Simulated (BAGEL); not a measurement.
# A workflow on C3H11AlO (SMILES C[Al-](C)(C)[OH2+])

Wanted: a single-point energy (HF/cc-pVDZ), then a single-point energy (NEVPT2(2,2)/cc-pVDZ) of C3H11AlO. 

The results are computed with BAGEL 1.2.2.

1 further run of the same task is left out (set aside as unsound or not needed).

## 1. Starting point

C3H11AlO has 16 atoms, charge 0, and is taken as a singlet. SMILES: `C[Al-](C)(C)[OH2+]`. The C4–H13 distance was set to 2.083 Å, away from the relaxed value. At this shape a bond of the SMILES string is far longer than usual.

Bond lengths: C1–Al2 1.979 Å, Al2–C3 1.979 Å, Al2–C4 1.966 Å, Al2–O5 2.056 Å, C1–H6 1.097 Å, C1–H7 1.096 Å, C1–H8 1.097 Å, C3–H9 1.097 Å, C3–H10 1.097 Å, C3–H11 1.096 Å, C4–H12 1.095 Å, C4–H14 1.095 Å, O5–H15 0.964 Å, O5–H16 0.964 Å. Some angles: C1–Al2–C3 117.8°, C1–Al2–C4 117.9°, C1–Al2–O5 96.3°, C3–Al2–C4 118.0°, C3–Al2–O5 96.3°, C4–Al2–O5 102.6°, Al2–C1–H6 113.5°, Al2–C1–H7 110.5°, Al2–C1–H8 113.0°, Al2–C3–H9 113.0°.

## 2. A single-point energy at HF/cc-pVDZ (density fitting with svp-jkfit) (run 1)

input.json reads:

```json
{ "bagel": [

{
  "title": "molecule",
  "basis": "cc-pvdz.json",
  "df_basis": "svp-jkfit",
  "angstrom": true,
  "geometry": [
    { "atom": "C", "xyz": [      -1.236367,       1.245598,      -1.127868 ] },
    { "atom": "Al", "xyz": [      -0.512807,       0.381958,       0.499262 ] },
    { "atom": "C", "xyz": [       1.100543,       1.176858,       1.325322 ] },
    { "atom": "C", "xyz": [      -0.809137,      -1.548652,       0.727372 ] },
    { "atom": "O", "xyz": [      -1.866627,       1.201118,       1.812432 ] },
    { "atom": "H", "xyz": [      -1.184137,       2.340568,      -1.101908 ] },
    { "atom": "H", "xyz": [      -0.667437,       0.937128,      -2.012418 ] },
    { "atom": "H", "xyz": [      -2.277597,       0.968088,      -1.332878 ] },
    { "atom": "H", "xyz": [       1.245163,       0.866388,       2.367402 ] },
    { "atom": "H", "xyz": [       1.108913,       2.273098,       1.301872 ] },
    { "atom": "H", "xyz": [       2.003143,       0.856578,       0.792442 ] },
    { "atom": "H", "xyz": [      -0.614987,      -1.882732,       1.752032 ] },
    { "atom": "H", "xyz": [       0.454110,      -2.651670,      -0.507280 ] },
    { "atom": "H", "xyz": [      -1.832097,      -1.846882,       0.474662 ] },
    { "atom": "H", "xyz": [      -1.407227,       1.744398,       2.462422 ] },
    { "atom": "H", "xyz": [      -2.479257,       1.775468,       1.339742 ] }
  ]
},

{
  "title": "hf"
},

{
  "title": "print",
  "file": "orbitals.molden",
  "orbitals": true
}

]}
```

The basis set cc-pVDZ is read from a file made from the Basis Set Exchange's data (not shown).

On the command line:

```bash
$ BAGEL_NUM_THREADS=1 BAGEL input.json > input.out
```

The program printed:

```text
* using 1 threads per process

  ===============================================================
  ===============================================================

  *** Geometry ***

  { "atom" : "C", "xyz" : [     -2.336395,      2.353839,     -2.131362 ] },
  { "atom" : "Al", "xyz" : [     -0.969065,      0.721796,      0.943468 ] },
  { "atom" : "C", "xyz" : [      2.079725,      2.223939,      2.504496 ] },
  { "atom" : "C", "xyz" : [     -1.529047,     -2.926528,      1.374534 ] },
  { "atom" : "O", "xyz" : [     -3.527414,      2.269784,      3.425000 ] },
  { "atom" : "H", "xyz" : [     -2.237695,      4.423032,     -2.082304 ] },
  { "atom" : "H", "xyz" : [     -1.261273,      1.770915,     -3.802919 ] },
  { "atom" : "H", "xyz" : [     -4.304035,      1.829421,     -2.518774 ] },
  { "atom" : "H", "xyz" : [      2.353017,      1.637236,      4.473741 ] },
  { "atom" : "H", "xyz" : [      2.095542,      4.295533,      2.460182 ] },
  { "atom" : "H", "xyz" : [      3.785392,      1.618698,      1.497498 ] },
  { "atom" : "H", "xyz" : [     -1.162157,     -3.557848,      3.310861 ] },
  { "atom" : "H", "xyz" : [      0.858144,     -5.010930,     -0.958620 ] },
  { "atom" : "H", "xyz" : [     -3.462162,     -3.490101,      0.896981 ] },
  { "atom" : "H", "xyz" : [     -2.659274,      3.296434,      4.653303 ] },
  { "atom" : "H", "xyz" : [     -4.685117,      3.355148,      2.531745 ] },

  Number of auxiliary basis functions:      628

  Since a DF basis is specified, we compute 2- and 3-index integrals:
    o Being stored without compression. Storage requirement is 0.084 GB

  Number of basis functions:      129
  Number of electrons      :       50

    * METHOD: MOLECULE                             0.58

  *** RHF ***

  === Nuclear Repulsion ===
   233.2972503218

      * DIIS with orbital gradients will be used.

  === RHF iteration (cc-pvdz.json) ===
      0       -436.27965329          0.01557254           0.17
      1       -436.57164844          0.00898101           0.17
      2       -436.67438631          0.00142428           0.17
      3       -436.67851916          0.00052663           0.17
      4       -436.67901709          0.00010522           0.17
      5       -436.67905540          0.00003089           0.17
      6       -436.67905896          0.00000947           0.17
      7       -436.67905921          0.00000383           0.17
      8       -436.67905924          0.00000144           0.17
      9       -436.67905925          0.00000044           0.17
     10       -436.67905925          0.00000021           0.17
     11       -436.67905925          0.00000011           0.17
     12       -436.67905925          0.00000004           0.17
     13       -436.67905925          0.00000001           0.17
     14       -436.67905925          0.00000001           0.17
    * SCF iteration converged.

    * Permanent dipole moment:
           (    1.347087,    -1.640955,    -1.329489) a.u.

    * METHOD: HF                                   2.94

    * METHOD: PRINT                                0.04

  ===============================================================
```

Wall time 3.9 s (1 thread of Arm Neoverse V1, shared host); peak memory 0.25 GiB.

## 3. A single-point energy at NEVPT2(2,2)/cc-pVDZ (density fitting with svp-jkfit) (run 2)

input.json, as its differences from that of step 2:

```diff
@@ -6,3 +6,3 @@
   "df_basis": "svp-jkfit",
-  "angstrom": true,
+  "angstrom": "true",
   "geometry": [
@@ -32,5 +32,26 @@
 {
+  "title": "casscf",
+  "nstate": 1,
+  "nact": 2,
+  "nclosed": 24,
+  "active": [25, 26],
+  "maxiter": 200,
+  "natocc": "true"
+},
+
+{
+  "title": "nevpt2",
+  "nstate": 1,
+  "nact": 2,
+  "nclosed": 24,
+  "active": [25, 26],
+  "maxiter": 200,
+  "natocc": "true",
+  "ncore": 9
+},
+
+{
   "title": "print",
   "file": "orbitals.molden",
-  "orbitals": true
+  "orbitals": "true"
 }
```

The basis set cc-pVDZ is read from a file made from the Basis Set Exchange's data (not shown).

On the command line:

```bash
$ BAGEL_NUM_THREADS=1 BAGEL input.json > input.out
```

The program printed:

```text
* using 1 threads per process

  ===============================================================
  ===============================================================

  *** Geometry ***

  { "atom" : "C", "xyz" : [     -2.336395,      2.353839,     -2.131362 ] },
  { "atom" : "Al", "xyz" : [     -0.969065,      0.721796,      0.943468 ] },
  { "atom" : "C", "xyz" : [      2.079725,      2.223939,      2.504496 ] },
[... 12 lines of this table left out ...]
  { "atom" : "H", "xyz" : [     -4.685117,      3.355148,      2.531745 ] },

  Number of auxiliary basis functions:      628

  Since a DF basis is specified, we compute 2- and 3-index integrals:
    o Being stored without compression. Storage requirement is 0.084 GB

  Number of basis functions:      129
  Number of electrons      :       50

    * METHOD: MOLECULE                             0.58

  *** RHF ***

[... 11 lines left out ...]
    * SCF iteration converged.
[... 1 line left out ...]
    * Permanent dipole moment:
[... 27 lines left out ...]
    * Second-order optimization converged. *

     guess   0:   closed 1.                   open ..

  === FCI iteration ===

      0  0      -436.67354527     8.24e-02      0.00
      1  0      -436.73150481     1.09e-02      0.00
      2  0 *    -436.73268778     6.30e-16      0.00

     * ci vector, state   0, <S^2> = 0.0000
       2.     0.9409080000
       .2    -0.3386622735

    * METHOD: CASSCF                              10.58

    * freezing 9 orbitals

  === DF-NEVPT2 calculation ===

    * 3-index integral transformation done
    * assembly done

      NEVPT2 correlation energy:   -0.6925909069      0.69

          (+0)     -0.6442609207
          (+0)'    -0.0120684552
          (+1)     -0.0067806138
          (+1)'    -0.0000000000
          (+2)     -0.0004174136
          (-1)     -0.0261771881
          (-1)'     0.0000000000
          (-2)     -0.0028863155

      NEVPT2 total energy:       -437.4252786904

    * METHOD: NEVPT2                               1.02

    * METHOD: PRINT                                0.04

  ===============================================================
```

Run time: 15 s. Hardware: 1 thread of Arm Neoverse V1, shared host; peak memory 0.25 GiB.

## 4. Results

| quantity | value |
| --- | --- |
| run 1, HF/cc-pVDZ: total energy | -436.67906 Eh |
| run 1, HF/cc-pVDZ: dipole moment | 6.37 D |
| run 1, HF/cc-pVDZ: HOMO energy | -8.91 eV |
| run 1, HF/cc-pVDZ: LUMO energy | 2.07 eV |
| run 1, HF/cc-pVDZ: HOMO–LUMO gap | 10.98 eV |
| run 2, NEVPT2(2,2)/cc-pVDZ: total energy | -437.42528 Eh |
